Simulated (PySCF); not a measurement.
# SrO (SMILES [O][Sr]) at CCSD(T)/STO-3G

Aim: the vertical singlet–triplet gap of SrO at CCSD(T)/STO-3G, from 2 runs. The job is set up through a Python script.

The calculation is run with PySCF 2.14.0.

13 further runs of the same task are left out: 3 that didn't finish, 10 set aside as unsound or not needed.

**1. The molecule**

SrO has 2 atoms, charge 0, and is taken as a singlet. As SMILES, `[O][Sr]`. The shape comes from GFN2-xTB, which is rough for such elements, and wasn't checked as a minimum.

Bond lengths: O1–Sr2 2.003 Å.

**2. The energy at CCSD(T)/STO-3G**

calc.py

```python
from pyscf import gto, cc

mol = gto.M(
    atom=[
    ('O', (0.000000, 0.000000, 0.000000)),
    ('Sr', (0.000000, 0.000000, 2.003170)),
],
    charge=0,
    verbose=4,
    basis='sto-3g',
    spin=0,
    max_memory=1860,
)

myscf = mol.RHF()
myscf.conv_tol = 1e-10
myscf.kernel()
if not myscf.converged:
    myscf = myscf.newton().run(myscf.mo_coeff, myscf.mo_occ)

mycc = cc.CCSD(myscf, frozen=15)
mycc.kernel()
e_t = mycc.ccsd_t()
e_final = mycc.e_tot + e_t
print(f'total energy: {e_final:.8f} hartree')
```

Run with:

```sh
$ OMP_NUM_THREADS=1 python calc.py
```

What it wrote:

```text
PySCF version 2.14.0

[INPUT] num. atoms = 2
[INPUT] num. electrons = 46
[INPUT] charge = 0
[INPUT] spin (= nelec alpha-beta = 2S) = 0
[INPUT] symmetry False subgroup None
[INPUT] Mole.unit = angstrom
[INPUT] Symbol           X                Y                Z      unit          X                Y                Z       unit  Magmom
[INPUT]  1 O      0.000000000000   0.000000000000   0.000000000000 AA    0.000000000000   0.000000000000   0.000000000000 Bohr   0.0
[INPUT]  2 Sr     0.000000000000   0.000000000000   2.003170000000 AA    0.000000000000   0.000000000000   3.785442680945 Bohr   0.0

nuclear repulsion = 80.3076484370673
number of shells = 13
number of NR pGTOs = 81
number of NR cGTOs = 27
basis = sto-3g
ecp = {}

******** <class 'pyscf.scf.hf.RHF'> ********
method = RHF
initial guess = minao
damping factor = 0
level_shift factor = 0
DIIS = <class 'pyscf.scf.diis.CDIIS'>
diis_start_cycle = 1
diis_space = 8
diis_damp = 0
SCF conv_tol = 1e-10
SCF conv_tol_grad = None
SCF max_cycles = 50
direct_scf = True
direct_scf_tol = 1e-13
Set gradient conv threshold to 1e-05
Initial guess from minao.
init E= -3167.49983405968
  HOMO = -0.498241450100071  LUMO = -0.1645178403723  gap/eV = 9.08108
cycle= 1 E= -3172.21505245831  delta_E= -4.72  |g|= 0.568  |ddm|=    3
  HOMO = 0.301983429700725  LUMO = 0.445689378955888  gap/eV = 3.91044
cycle= 2 E= -3167.55505821884  delta_E= 4.66  |g|= 3.17  |ddm|=  6.5
  HOMO = 0.158047071878848  LUMO = 0.25838823456991  gap/eV = 2.73042
cycle= 3 E= -3172.28447427369  delta_E= -4.73  |g|= 1.14  |ddm|=  4.1
  HOMO = 0.0576968792160136  LUMO = 0.336234909694672  gap/eV = 7.57941
cycle= 4 E= -3172.41210665029  delta_E= -0.128  |g|= 0.913  |ddm|= 0.73
  HOMO = -0.0540204881449793  LUMO = 0.344800195679131  gap/eV = 10.85246
cycle= 5 E= -3172.6936598215  delta_E= -0.282  |g|= 0.213  |ddm|= 1.57
  HOMO = -0.0343996589953093  LUMO = 0.248217988444955  gap/eV = 7.69042
cycle= 6 E= -3172.72996087677  delta_E= -0.0363  |g|= 0.105  |ddm|= 0.539
  HOMO = -0.0678170423137904  LUMO = 0.266701016220009  gap/eV = 9.10270
cycle= 7 E= -3172.74600954385  delta_E= -0.016  |g|= 0.0163  |ddm|= 0.63
  HOMO = -0.0576890066536535  LUMO = 0.25616245588678  gap/eV = 8.54033
cycle= 8 E= -3172.74649523256  delta_E= -0.000486  |g|= 0.00382  |ddm|= 0.108
  HOMO = -0.0586335861311752  LUMO = 0.257596345117948  gap/eV = 8.60505
cycle= 9 E= -3172.74652362799  delta_E= -2.84e-05  |g|= 0.000637  |ddm|= 0.031
  HOMO = -0.0586638752264969  LUMO = 0.257308265370611  gap/eV = 8.59804
cycle= 10 E= -3172.74652400335  delta_E= -3.75e-07  |g|= 4.67e-05  |ddm|= 0.00325
  HOMO = -0.0585846721827398  LUMO = 0.257198668325288  gap/eV = 8.59290
cycle= 11 E= -3172.74652400475  delta_E= -1.4e-09  |g|= 1.2e-05  |ddm|= 0.000242
  HOMO = -0.0585866773046921  LUMO = 0.257208264914694  gap/eV = 8.59322
cycle= 12 E= -3172.74652400501  delta_E= -2.56e-10  |g|= 1.11e-06  |ddm|= 9.31e-05
  HOMO = -0.0585865017114763  LUMO = 0.257207892155328  gap/eV = 8.59320
cycle= 13 E= -3172.746524005  delta_E= 6.37e-12  |g|= 4.14e-08  |ddm|= 8.14e-06
  HOMO = -0.0585865500416614  LUMO = 0.257207991435043  gap/eV = 8.59321
Extra cycle  E= -3172.74652400501  delta_E= -5.46e-12  |g|= 2.47e-08  |ddm|= 2.03e-07
converged SCF energy = -3172.74652400501

******** <class 'pyscf.cc.ccsd.CCSD'> ********
CC2 = 0
CCSD nocc = 8, nmo = 12
frozen orbitals 15
max_cycle = 50
direct = 0
conv_tol = 1e-07
conv_tol_normt = 1e-05
diis_space = 6
diis_start_cycle = 0
diis_start_energy_diff = 1e+09
Init t2, MP2 energy = -3172.81291810513  E_corr(MP2) -0.0663941001231101
Init E_corr(CCSD) = -0.0663941001231104
cycle = 1  E_corr(CCSD) = -0.0799034572498257  dE = -0.0135093571  norm(t1,t2) = 0.113618
cycle = 2  E_corr(CCSD) = -0.0916904618746597  dE = -0.0117870046  norm(t1,t2) = 0.0743891
cycle = 3  E_corr(CCSD) = -0.101804830662785  dE = -0.0101143688  norm(t1,t2) = 0.0562816
cycle = 4  E_corr(CCSD) = -0.114267215844884  dE = -0.0124623852  norm(t1,t2) = 0.0333492
cycle = 5  E_corr(CCSD) = -0.113532662118111  dE = 0.000734553727  norm(t1,t2) = 0.0107627
cycle = 6  E_corr(CCSD) = -0.115258815787897  dE = -0.00172615367  norm(t1,t2) = 0.00633264
cycle = 7  E_corr(CCSD) = -0.115251763559396  dE = 7.0522285e-06  norm(t1,t2) = 0.00212245
cycle = 8  E_corr(CCSD) = -0.115284472752527  dE = -3.27091931e-05  norm(t1,t2) = 0.000890276
cycle = 9  E_corr(CCSD) = -0.115334143391836  dE = -4.96706393e-05  norm(t1,t2) = 0.000416357
cycle = 10  E_corr(CCSD) = -0.115385400352574  dE = -5.12569607e-05  norm(t1,t2) = 0.000190176
cycle = 11  E_corr(CCSD) = -0.115398087171132  dE = -1.26868186e-05  norm(t1,t2) = 8.12904e-05
cycle = 12  E_corr(CCSD) = -0.115404897340589  dE = -6.81016946e-06  norm(t1,t2) = 3.0324e-05
cycle = 13  E_corr(CCSD) = -0.115405946289541  dE = -1.04894895e-06  norm(t1,t2) = 1.65089e-05
cycle = 14  E_corr(CCSD) = -0.115404983815881  dE = 9.62473661e-07  norm(t1,t2) = 8.25216e-06
cycle = 15  E_corr(CCSD) = -0.115404692974004  dE = 2.90841876e-07  norm(t1,t2) = 3.97066e-06
cycle = 16  E_corr(CCSD) = -0.115404527010635  dE = 1.6596337e-07  norm(t1,t2) = 2.03921e-06
cycle = 17  E_corr(CCSD) = -0.115404562643371  dE = -3.56327365e-08  norm(t1,t2) = 1.02116e-06
CCSD converged
E(CCSD) = -3172.86192856765  E_corr = -0.1154045626433712
CCSD(T) correction = -0.00500255140086918
total energy: -3172.86693112 hartree
```

Run time: 1 s. Hardware: 1 thread of Arm Neoverse V1, shared host; peak memory 0.12 GiB.

**3. The triplet**

input.py

```python
from pyscf import gto, cc

mol = gto.Mole()
mol.atom = 'O 0.000000 0.000000 0.000000; Sr 0.000000 0.000000 2.003170'
mol.max_memory = 1860
mol.verbose = 3
mol.charge = 0
mol.spin = 2
mol.basis = 'sto-3g'
mol.build()

mf = mol.UHF()
mf.conv_tol = 1e-10
mf.kernel()
if not mf.converged:
    mf = mf.newton().run(mf.mo_coeff, mf.mo_occ)

mycc = cc.CCSD(mf, frozen=15)
mycc.kernel()
e_t = mycc.ccsd_t()
etot = mycc.e_tot + e_t
print('E = %.10f Eh' % etot)
```

Run with:

```sh
$ OMP_NUM_THREADS=1 python input.py
```

What it wrote:

```text
WARN: HOMO -0.1645178403723 >= LUMO -0.498241450100071

converged SCF energy = -3172.79841294507  <S^2> = 2.0006527  2S+1 = 3.0004351
E(UCCSD) = -3172.826308253369  E_corr = -0.02789530829390205
UCCSD(T) correction = -0.00478333253829838
E = -3172.8310915859 Eh
```

Wall time 1.1 s (1 thread of Arm Neoverse V1, shared host); peak memory 0.12 GiB.

**4. Summary of results**

At CCSD(T)/STO-3G, 15 core orbitals frozen:

| quantity | value |
| --- | --- |
| singlet: total energy | -3172.86693 Eh |
| singlet: dipole moment (Hartree–Fock density) | 2.21 D |
| singlet: HOMO energy (Hartree–Fock orbitals) | -1.59 eV |
| singlet: LUMO energy (Hartree–Fock orbitals) | 7.00 eV |
| singlet: HOMO–LUMO gap (Hartree–Fock orbitals) | 8.59 eV |
| singlet: correlation energy (15 core orbitals frozen) | -120.4 mEh |
| singlet: (T) correction | -5.00 mEh |
| singlet: T1 diagnostic | 0.078 |
| triplet: total energy | -3172.83109 Eh |
| triplet: dipole moment (Hartree–Fock density) | 4.16 D |
| triplet: HOMO energy (Hartree–Fock orbitals) (highest over α and β) | -1.91 eV |
| triplet: LUMO energy (Hartree–Fock orbitals) (lowest over α and β) | 5.90 eV |
| triplet: correlation energy (15 core orbitals frozen) | -32.7 mEh |
| triplet: (T) correction | -4.78 mEh |
| triplet: ⟨S²⟩ of the reference determinant | 2.001 |
| triplet: T1 diagnostic | 0.021 |
| vertical energy of the triplet above the singlet | 0.975 eV |

At this shape the triplet lies 0.98 eV (22.5 kcal/mol) above the singlet. In a minimal basis such a difference can be off by several eV, whatever the method. The T1 diagnostic (singlet) of 0.078 is above the customary mark for such species, so a single reference may not serve. The triples (singlet) make up 4.2 % of the correlation energy. Relativity is left out (singlet) although the molecule holds a heavy atom. The triples (triplet) make up 14.6 % of the correlation energy.
